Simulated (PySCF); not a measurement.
# Si4H10: NMR shifts at several levels of theory

How much do the NMR shifts of Si4H10 (`[SiH3][SiH]([SiH3])[SiH3]`) depend on the level of theory, and what does each level cost?

The runs use PySCF 2.14.0, with density-fitted response routines of our own; the level of theory stands in each step. All values are computed, except where a source is named. Atoms count from 0, in the outputs and in this text.

### Step 1. Starting geometry

14 atoms, charge 0, multiplicity 1; geometry from: GFN2-xTB. The atoms were then displaced at random by about 0.01 Å, so the start is not that level's minimum.

Bonds of the start (Å): Si0–Si1 2.31, Si1–Si2 2.32, Si1–Si3 2.29, Si0–H4 1.46, Si0–H5 1.47, Si0–H6 1.49, Si1–H7 1.49, Si2–H8 1.49, Si2–H9 1.45, Si2–H10 1.48, Si3–H11 1.47, Si3–H12 1.52, Si3–H13 1.46.

### Step 2. Relaxing the molecule at PBE0-D3(BJ)/def2-SVP

What the job is given:

```
{"job": {"xc": "PBE0", "basis": "def2-SVP", "d3": "d3bj", "grid": 1, "shake": 0.01, "kind": "geom"}, "charge": 0, "multiplicity": 1}
Si     0.013880     2.086940    -0.887210
Si     0.044560     0.157200     0.374830
Si     1.900950    -1.152050    -0.076700
Si    -1.906490    -1.039020     0.269760
H      1.200550     2.921250    -0.772820
H     -0.144440     1.805680    -2.319470
H     -1.119100     2.989800    -0.554750
H      0.203040     0.603980     1.783770
H      3.184820    -0.423220     0.106710
H      1.892070    -1.645180    -1.438020
H      2.009920    -2.335500     0.799300
H     -1.942490    -2.220890     1.147240
H     -3.143740    -0.240600     0.635600
H     -2.200700    -1.523460    -1.080960
```

Started as:

```
OMP_NUM_THREADS=1 python probes_run.py task.json out
```

This one command runs all jobs of the session in turn.

Output:

```text
step   0  E = -1163.10888792  max force = 0.023580
step   1  E = -1163.11572535  max force = 0.005616
step   2  E = -1163.11638993  max force = 0.001934
step   3  E = -1163.11657287  max force = 0.001110
step   4  E = -1163.11662976  max force = 0.001409
step   5  E = -1163.11669475  max force = 0.000930
step   6  E = -1163.11670736  max force = 0.000357
optimisation converged
```

Run time: 42 s. Hardware: 1 thread of Arm Neoverse V1, shared host; peak memory 0.54 GiB.

The steps of the relaxation:

```tsv
step	energy from step 0 (eV)	largest force component (eV/Å)
0	0.0000	1.2125
1	-0.1861	0.2888
2	-0.2041	0.0995
3	-0.2091	0.0571
4	-0.2107	0.0725
5	-0.2124	0.0478
6	-0.2128	0.0184
```

Distances of close pairs at the start and the end, largest changes first:

```tsv
bond	before (Å)	after (Å)	change (Å)
Si1–Si3	2.291	2.343	+0.052
Si2–H9	1.448	1.496	+0.048
Si0–H4	1.455	1.495	+0.040
Si0–Si1	2.306	2.345	+0.039
Si3–H13	1.465	1.496	+0.031
Si1–Si2	2.316	2.344	+0.028
Si0–H5	1.468	1.496	+0.028
Si3–H11	1.472	1.496	+0.023
```

The final coordinates are the input of the step that follows.

```tsv
at the end point	value
point group (found at 0.08 Å tolerance)	C3v
rotational constants (GHz, main isotopes)	1.888, 1.880, 1.048
dipole moment (D)	0.14
```

### Step 3. Shielding tensors: PBE0/6-31G*

What the job is given:

```
{"job": {"kind": "nmr", "xc": "PBE0", "basis": "6-31G*", "pop": true}, "charge": 0, "multiplicity": 1}
Si     0.011643     2.000213    -0.817014
Si     0.075949     0.154813     0.628015
Si     1.881405    -1.215787     0.029479
Si    -1.915547    -1.055934     0.388046
H      1.269777     2.802247    -0.715784
H     -0.130612     1.503687    -2.221038
H     -1.153035     2.882981    -0.499586
H      0.228534     0.620982     2.044643
H      3.173027    -0.471861     0.149802
H      1.702988    -1.644881    -1.392510
H      1.940194    -2.432868     0.896221
H     -1.910556    -2.270258     1.261126
H     -3.101234    -0.214017     0.737329
H     -2.040667    -1.490110    -1.038213
```

Method: GIAO PBE0/6-31G* NMR shielding, non-relativistic, gas phase.

Output:

```text
coarse grid: 12696 points
cycle   1  E = -1163.4548715648  dE = -3.929e-01  |g| = 9.736e-02  |ddm| = 2.959e+00
cycle   2  E = -1163.4581743070  dE = -3.303e-03  |g| = 2.356e-02  |ddm| = 1.921e-01
cycle   3  E = -1163.4583208379  dE = -1.465e-04  |g| = 1.653e-02  |ddm| = 6.521e-02
cycle   4  E = -1163.4584356283  dE = -1.148e-04  |g| = 2.036e-03  |ddm| = 2.792e-02
cycle   5  E = -1163.4584371888  dE = -1.561e-06  |g| = 3.846e-04  |ddm| = 3.731e-03
final grid: 101424 points
cycle   6  E = -1163.3953725295  dE = -4.067e-06  |g| = 3.289e-04  |ddm| = 9.024e-03
cycle   7  E = -1163.3953725675  dE = -3.805e-08  |g| = 1.051e-04  |ddm| = 9.494e-04
cycle   8  E = -1163.3953725713  dE = -3.817e-09  |g| = 5.355e-05  |ddm| = 2.976e-04
cycle   9  E = -1163.3953725726  dE = -1.315e-09  |g| = 7.780e-06  |ddm| = 1.202e-04
cycle  10  E = -1163.3953725727  dE = -2.069e-11  |g| = 1.420e-06  |ddm| = 1.598e-05
converged SCF energy = -1163.3953725727

GIAO shielding tensors (ppm)
atom      isotropic    diamagn.    paramagn.     s11        s22        s33       span
  0 Si     486.608     881.846    -395.237    482.241    485.035    492.550     10.309
  1 Si     517.536     882.804    -365.268    509.944    510.637    532.027     22.082
  2 Si     486.701     881.773    -395.072    482.185    485.498    492.420     10.235
  3 Si     486.783     881.792    -395.009    481.846    485.712    492.791     10.946
  4 H       28.079      29.527      -1.448     24.506     26.119     33.612      9.106
  5 H       28.157      30.244      -2.087     25.003     26.472     32.996      7.993
  6 H       28.083      29.547      -1.464     24.500     26.149     33.601      9.101
  7 H       28.537      30.291      -1.753     25.383     25.393     34.836      9.453
  8 H       28.077      29.477      -1.400     24.500     26.129     33.601      9.101
  9 H       28.155      30.183      -2.028     24.993     26.479     32.995      8.002
 10 H       28.082      29.453      -1.371     24.501     26.135     33.610      9.109
 11 H       28.079      29.466      -1.387     24.491     26.136     33.611      9.119
 12 H       28.081      29.498      -1.417     24.509     26.127     33.606      9.097
 13 H       28.158      30.203      -2.045     24.999     26.479     32.996      7.998
```

It took 7.6 s on 1 thread of Arm Neoverse V1, shared host; peak memory 0.54 GiB.

Shifts follow as δ = σ(reference) − σ, with reference shieldings (ppm) from runs at the same level and on the same kind of geometry: 1H TMS 31.96, 29Si TMS 418.1. The references are single molecules in the gas phase. Atoms listed in one row are averaged.

```tsv
atoms	environment	σ (ppm)	δ (ppm)
H4, H5, H6, H8, H9 and 4 more	hydrogen on a silicon bonded to Si	28.11	3.86
H7	hydrogen on a silicon bonded to 3 Si	28.54	3.43
Si0, Si2, Si3	silicon bonded to Si, 3 H	486.7	-68.6
Si1	silicon bonded to 3 Si, H	517.5	-99.4
```

The run also stored atomic charges by several schemes (e):

```tsv
atoms	Mulliken	IAO	Hirshfeld	ESP fit
Si0, Si2, Si3	0.18	0.28	0.19	0.12
Si1	-0.15	0.00	0.06	0.07
```

Mayer bond orders: Si0–Si1 0.89, Si1–Si2 0.89, Si1–Si3 0.89.

### Step 4. Shielding tensors: PBE0/6-311+G(2d,p)

Settings changed since step 3:

```diff
@@ -1,2 +1,2 @@
-{"job": {"kind": "nmr", "xc": "PBE0", "basis": "6-31G*", "pop": true}, "charge": 0, "multiplicity": 1}
+{"job": {"kind": "nmr", "xc": "PBE0", "basis": "6-311+G(2d,p)", "pop": true}, "charge": 0, "multiplicity": 1}
 Si     0.011643     2.000213    -0.817014
```

Level: GIAO PBE0/6-311+G(2d,p) NMR shielding, non-relativistic, gas phase.

Output:

```text
coarse grid: 12696 points
cycle   1  E = -1163.4925063892  dE = -4.221e-01  |g| = 2.248e-01  |ddm| = 2.617e+00
cycle   2  E = -1163.4972699848  dE = -4.764e-03  |g| = 9.031e-02  |ddm| = 2.050e-01
cycle   3  E = -1163.4979549154  dE = -6.849e-04  |g| = 2.177e-02  |ddm| = 7.064e-02
cycle   4  E = -1163.4980851527  dE = -1.302e-04  |g| = 8.874e-03  |ddm| = 3.499e-02
cycle   5  E = -1163.4981149588  dE = -2.981e-05  |g| = 9.465e-04  |ddm| = 1.096e-02
cycle   6  E = -1163.4981151637  dE = -2.049e-07  |g| = 1.533e-04  |ddm| = 1.125e-03
final grid: 101424 points
cycle   7  E = -1163.5076637050  dE = -1.460e-05  |g| = 9.087e-04  |ddm| = 1.905e-02
cycle   8  E = -1163.5076638159  dE = -1.109e-07  |g| = 5.339e-04  |ddm| = 1.737e-03
cycle   9  E = -1163.5076638642  dE = -4.826e-08  |g| = 7.847e-05  |ddm| = 5.091e-04
cycle  10  E = -1163.5076638656  dE = -1.381e-09  |g| = 4.183e-05  |ddm| = 1.351e-04
cycle  11  E = -1163.5076638662  dE = -6.387e-10  |g| = 3.350e-06  |ddm| = 5.058e-05
converged SCF energy = -1163.5076638662

GIAO shielding tensors (ppm)
atom      isotropic    diamagn.    paramagn.     s11        s22        s33       span
  0 Si     445.492     882.161    -436.670    436.831    441.774    457.871     21.040
  1 Si     477.006     883.252    -406.246    466.452    467.137    497.429     30.978
  2 Si     445.600     882.072    -436.472    436.847    442.260    457.694     20.846
  3 Si     445.643     882.098    -436.455    436.352    442.490    458.086     21.734
  4 H       27.460      29.388      -1.928     24.066     25.448     32.864      8.798
  5 H       27.672      30.426      -2.754     24.725     25.858     32.433      7.709
  6 H       27.462      29.409      -1.947     24.056     25.481     32.849      8.793
  7 H       28.019      29.170      -1.151     24.975     24.991     34.091      9.117
  8 H       27.457      29.326      -1.868     24.058     25.460     32.854      8.796
  9 H       27.669      30.351      -2.681     24.714     25.863     32.431      7.717
 10 H       27.461      29.296      -1.835     24.058     25.464     32.861      8.802
 11 H       27.458      29.309      -1.851     24.047     25.467     32.861      8.815
 12 H       27.462      29.352      -1.890     24.067     25.459     32.861      8.795
 13 H       27.672      30.372      -2.700     24.720     25.865     32.431      7.711
```

It took 19 s on 1 thread of Arm Neoverse V1, shared host; peak memory 0.93 GiB.

Key values: δ Si0 -101.1, Si1 -132.6, H4 3.98, H7 3.49 ppm (means over like atoms).

### Step 5. Shielding tensors: PBE0/def2-SVP

Settings changed since step 4:

```diff
@@ -1,2 +1,2 @@
-{"job": {"kind": "nmr", "xc": "PBE0", "basis": "6-311+G(2d,p)", "pop": true}, "charge": 0, "multiplicity": 1}
+{"job": {"kind": "nmr", "xc": "PBE0", "basis": "def2-SVP", "pop": true}, "charge": 0, "multiplicity": 1}
 Si     0.011643     2.000213    -0.817014
```

Level: GIAO PBE0/def2-SVP NMR shielding, non-relativistic, gas phase.

Output:

```text
coarse grid: 12696 points
cycle   1  E = -1162.9564219540  dE = -4.079e-01  |g| = 1.229e-01  |ddm| = 3.204e+00
cycle   2  E = -1162.9602486132  dE = -3.827e-03  |g| = 4.970e-02  |ddm| = 2.246e-01
cycle   3  E = -1162.9610127714  dE = -7.642e-04  |g| = 2.422e-02  |ddm| = 1.120e-01
cycle   4  E = -1162.9612555021  dE = -2.427e-04  |g| = 3.094e-03  |ddm| = 3.894e-02
cycle   5  E = -1162.9612587849  dE = -3.283e-06  |g| = 5.952e-04  |ddm| = 6.076e-03
final grid: 101424 points
cycle   6  E = -1163.1037601283  dE = -4.798e-06  |g| = 6.574e-04  |ddm| = 1.543e-02
cycle   7  E = -1163.1037602176  dE = -8.928e-08  |g| = 4.329e-04  |ddm| = 2.009e-03
cycle   8  E = -1163.1037602893  dE = -7.170e-08  |g| = 6.450e-05  |ddm| = 7.386e-04
cycle   9  E = -1163.1037602909  dE = -1.611e-09  |g| = 2.318e-05  |ddm| = 1.393e-04
cycle  10  E = -1163.1037602911  dE = -2.335e-10  |g| = 1.595e-06  |ddm| = 4.011e-05
converged SCF energy = -1163.1037602911

GIAO shielding tensors (ppm)
atom      isotropic    diamagn.    paramagn.     s11        s22        s33       span
  0 Si     503.797     880.297    -376.500    493.887    495.332    522.171     28.284
  1 Si     538.523     883.314    -344.791    534.000    534.569    547.001     13.001
  2 Si     503.857     880.224    -376.367    493.779    495.779    522.013     28.234
  3 Si     503.971     880.247    -376.277    493.537    496.037    522.339     28.802
  4 H       27.585      29.211      -1.626     24.016     25.500     33.239      9.224
  5 H       27.833      29.912      -2.079     24.760     26.049     32.690      7.930
  6 H       27.589      29.232      -1.643     24.008     25.533     33.226      9.218
  7 H       28.180      30.437      -2.257     25.028     25.041     34.470      9.442
  8 H       27.584      29.158      -1.574     24.011     25.513     33.228      9.217
  9 H       27.831      29.847      -2.016     24.752     26.054     32.688      7.936
 10 H       27.588      29.135      -1.547     24.010     25.518     33.236      9.226
 11 H       27.585      29.148      -1.563     23.999     25.519     33.237      9.239
 12 H       27.588      29.176      -1.588     24.019     25.509     33.236      9.217
 13 H       27.834      29.867      -2.033     24.758     26.055     32.690      7.931
```

Wall time 9.1 s (1 thread of Arm Neoverse V1, shared host); peak memory 0.63 GiB.

In short: δ Si0 -96.7, Si1 -131.4, H4 3.67, H7 3.16 ppm (means over like atoms).

### Step 6. Nuclear shieldings: PBE0/def2-TZVP

Settings changed since step 5:

```diff
@@ -1,2 +1,2 @@
-{"job": {"kind": "nmr", "xc": "PBE0", "basis": "def2-SVP", "pop": true}, "charge": 0, "multiplicity": 1}
+{"job": {"kind": "nmr", "xc": "PBE0", "basis": "def2-TZVP", "pop": true}, "charge": 0, "multiplicity": 1}
 Si     0.011643     2.000213    -0.817014
```

Level: GIAO PBE0/def2-TZVP NMR shielding, non-relativistic, gas phase.

Output:

```text
coarse grid: 12696 points
cycle   1  E = -1163.5041826582  dE = -4.075e-01  |g| = 1.761e-01  |ddm| = 2.580e+00
cycle   2  E = -1163.5088805878  dE = -4.698e-03  |g| = 7.266e-02  |ddm| = 1.654e-01
cycle   3  E = -1163.5094036540  dE = -5.231e-04  |g| = 1.843e-02  |ddm| = 5.496e-02
cycle   4  E = -1163.5094958636  dE = -9.221e-05  |g| = 8.394e-03  |ddm| = 2.622e-02
cycle   5  E = -1163.5095232407  dE = -2.738e-05  |g| = 8.121e-04  |ddm| = 8.986e-03
cycle   6  E = -1163.5095234068  dE = -1.661e-07  |g| = 1.248e-04  |ddm| = 9.632e-04
final grid: 101424 points
cycle   7  E = -1163.5075583086  dE = -1.118e-05  |g| = 1.026e-03  |ddm| = 1.361e-02
cycle   8  E = -1163.5075584204  dE = -1.118e-07  |g| = 6.345e-04  |ddm| = 1.384e-03
cycle   9  E = -1163.5075584802  dE = -5.981e-08  |g| = 6.972e-05  |ddm| = 5.218e-04
cycle  10  E = -1163.5075584814  dE = -1.168e-09  |g| = 4.984e-05  |ddm| = 1.205e-04
cycle  11  E = -1163.5075584823  dE = -9.402e-10  |g| = 5.076e-06  |ddm| = 4.872e-05
converged SCF energy = -1163.5075584823

GIAO shielding tensors (ppm)
atom      isotropic    diamagn.    paramagn.     s11        s22        s33       span
  0 Si     435.002     880.661    -445.659    425.762    431.777    447.467     21.705
  1 Si     469.893     879.921    -410.028    458.843    459.525    491.312     32.469
  2 Si     435.101     880.595    -445.494    425.778    432.237    447.289     21.511
  3 Si     435.156     880.612    -445.456    425.298    432.480    447.689     22.391
  4 H       27.423      29.232      -1.809     24.096     25.410     32.765      8.669
  5 H       27.659      29.984      -2.325     24.788     25.850     32.339      7.551
  6 H       27.426      29.251      -1.825     24.087     25.442     32.749      8.663
  7 H       28.002      29.477      -1.475     24.988     25.005     34.013      9.025
  8 H       27.421      29.186      -1.764     24.087     25.421     32.755      8.667
  9 H       27.656      29.926      -2.270     24.778     25.854     32.337      7.559
 10 H       27.425      29.161      -1.736     24.088     25.425     32.761      8.673
 11 H       27.423      29.170      -1.748     24.077     25.428     32.762      8.685
 12 H       27.426      29.203      -1.777     24.095     25.420     32.762      8.666
 13 H       27.658      29.943      -2.284     24.783     25.856     32.336      7.552
```

Wall time 22 s (1 thread of Arm Neoverse V1, shared host); peak memory 0.99 GiB.

In short: δ Si0 -103.5, Si1 -138.3, H4 3.98, H7 3.48 ppm (means over like atoms).

### Step 7. Shielding tensors: PBE0/cc-pVDZ

Settings changed since step 6:

```diff
@@ -1,2 +1,2 @@
-{"job": {"kind": "nmr", "xc": "PBE0", "basis": "def2-TZVP", "pop": true}, "charge": 0, "multiplicity": 1}
+{"job": {"kind": "nmr", "xc": "PBE0", "basis": "cc-pVDZ", "pop": true}, "charge": 0, "multiplicity": 1}
 Si     0.011643     2.000213    -0.817014
```

With the program's defaults for keys left out, this is: GIAO PBE0/cc-pVDZ NMR shielding, non-relativistic, gas phase.

Output:

```text
coarse grid: 12696 points
cycle   1  E = -1163.4388651685  dE = -3.378e-01  |g| = 1.114e-01  |ddm| = 6.060e+00
cycle   2  E = -1163.4425357810  dE = -3.671e-03  |g| = 4.106e-02  |ddm| = 5.305e-01
cycle   3  E = -1163.4430334733  dE = -4.977e-04  |g| = 2.314e-02  |ddm| = 1.803e-01
cycle   4  E = -1163.4432614092  dE = -2.279e-04  |g| = 2.932e-03  |ddm| = 7.489e-02
cycle   5  E = -1163.4432645404  dE = -3.131e-06  |g| = 5.496e-04  |ddm| = 1.210e-02
final grid: 101424 points
cycle   6  E = -1163.4631860108  dE = -2.271e-06  |g| = 9.393e-04  |ddm| = 1.801e-02
cycle   7  E = -1163.4631861584  dE = -1.476e-07  |g| = 6.221e-04  |ddm| = 5.617e-03
cycle   8  E = -1163.4631863092  dE = -1.508e-07  |g| = 9.887e-05  |ddm| = 2.414e-03
cycle   9  E = -1163.4631863134  dE = -4.178e-09  |g| = 1.802e-05  |ddm| = 2.999e-04
cycle  10  E = -1163.4631863136  dE = -1.371e-10  |g| = 1.983e-06  |ddm| = 6.643e-05
converged SCF energy = -1163.4631863136

GIAO shielding tensors (ppm)
atom      isotropic    diamagn.    paramagn.     s11        s22        s33       span
  0 Si     507.086     882.248    -375.162    500.926    501.291    519.040     18.115
  1 Si     530.635     884.589    -353.953    524.091    524.693    543.123     19.032
  2 Si     507.161     882.189    -375.028    500.907    501.684    518.890     17.983
  3 Si     507.235     882.206    -374.971    500.828    501.682    519.194     18.366
  4 H       27.530      29.234      -1.704     23.918     25.356     33.315      9.397
  5 H       27.772      29.987      -2.215     24.637     25.851     32.826      8.189
  6 H       27.534      29.254      -1.721     23.910     25.390     33.301      9.391
  7 H       28.078      29.870      -1.792     24.879     24.894     34.462      9.583
  8 H       27.528      29.186      -1.658     23.911     25.369     33.304      9.393
  9 H       27.769      29.927      -2.158     24.627     25.856     32.824      8.197
 10 H       27.531      29.162      -1.631     23.910     25.373     33.311      9.401
 11 H       27.529      29.173      -1.643     23.899     25.376     33.312      9.413
 12 H       27.532      29.204      -1.672     23.919     25.366     33.312      9.393
 13 H       27.772      29.945      -2.173     24.633     25.858     32.825      8.191
```

Run time: 10 s. Hardware: 1 thread of Arm Neoverse V1, shared host; peak memory 0.68 GiB.

This run: δ Si0 -88.6, Si1 -112.0, H4 3.68, H7 3.21 ppm (means over like atoms).

### Step 8. Shielding tensors: PBE0/cc-pVTZ

Settings changed since step 7:

```diff
@@ -1,2 +1,2 @@
-{"job": {"kind": "nmr", "xc": "PBE0", "basis": "cc-pVDZ", "pop": true}, "charge": 0, "multiplicity": 1}
+{"job": {"kind": "nmr", "xc": "PBE0", "basis": "cc-pVTZ", "pop": true}, "charge": 0, "multiplicity": 1}
 Si     0.011643     2.000213    -0.817014
```

Level: GIAO PBE0/cc-pVTZ NMR shielding, non-relativistic, gas phase.

Output:

```text
coarse grid: 12696 points
cycle   1  E = -1163.4933799328  dE = -3.933e-01  |g| = 1.706e-01  |ddm| = 6.265e+00
cycle   2  E = -1163.4981034573  dE = -4.724e-03  |g| = 6.323e-02  |ddm| = 5.342e-01
cycle   3  E = -1163.4986273872  dE = -5.239e-04  |g| = 2.066e-02  |ddm| = 1.188e-01
cycle   4  E = -1163.4987674244  dE = -1.400e-04  |g| = 7.108e-03  |ddm| = 6.257e-02
cycle   5  E = -1163.4987873591  dE = -1.993e-05  |g| = 8.999e-04  |ddm| = 1.625e-02
cycle   6  E = -1163.4987875891  dE = -2.301e-07  |g| = 9.356e-05  |ddm| = 2.305e-03
final grid: 101424 points
cycle   7  E = -1163.5186253825  dE = -1.630e-05  |g| = 7.769e-04  |ddm| = 4.950e-02
cycle   8  E = -1163.5186254922  dE = -1.097e-07  |g| = 3.995e-04  |ddm| = 2.993e-03
cycle   9  E = -1163.5186255235  dE = -3.135e-08  |g| = 7.400e-05  |ddm| = 8.449e-04
cycle  10  E = -1163.5186255250  dE = -1.450e-09  |g| = 3.234e-05  |ddm| = 2.352e-04
cycle  11  E = -1163.5186255254  dE = -4.100e-10  |g| = 3.070e-06  |ddm| = 6.382e-05
converged SCF energy = -1163.5186255254

GIAO shielding tensors (ppm)
atom      isotropic    diamagn.    paramagn.     s11        s22        s33       span
  0 Si     458.383     886.644    -428.260    450.365    455.143    469.643     19.278
  1 Si     495.605     889.140    -393.535    486.145    486.749    513.921     27.775
  2 Si     458.470     886.589    -428.119    450.379    455.561    469.470     19.091
  3 Si     458.519     886.606    -428.087    449.930    455.791    469.836     19.906
  4 H       27.460      29.263      -1.803     24.047     25.410     32.922      8.875
  5 H       27.691      30.023      -2.332     24.731     25.862     32.480      7.749
  6 H       27.463      29.283      -1.820     24.038     25.443     32.907      8.869
  7 H       27.994      30.119      -2.126     24.924     24.941     34.117      9.192
  8 H       27.458      29.211      -1.753     24.039     25.422     32.912      8.873
  9 H       27.688      29.960      -2.272     24.720     25.866     32.478      7.758
 10 H       27.461      29.179      -1.718     24.039     25.425     32.919      8.880
 11 H       27.459      29.192      -1.734     24.028     25.429     32.920      8.892
 12 H       27.462      29.230      -1.768     24.047     25.420     32.919      8.872
 13 H       27.691      29.980      -2.289     24.726     25.869     32.477      7.751
```

Run time: 35 s. Hardware: 1 thread of Arm Neoverse V1, shared host; peak memory 1 GiB.

In short: δ Si0 -98.5, Si1 -135.6, H4 3.75, H7 3.30 ppm (means over like atoms).

[end of part 1 of 2]
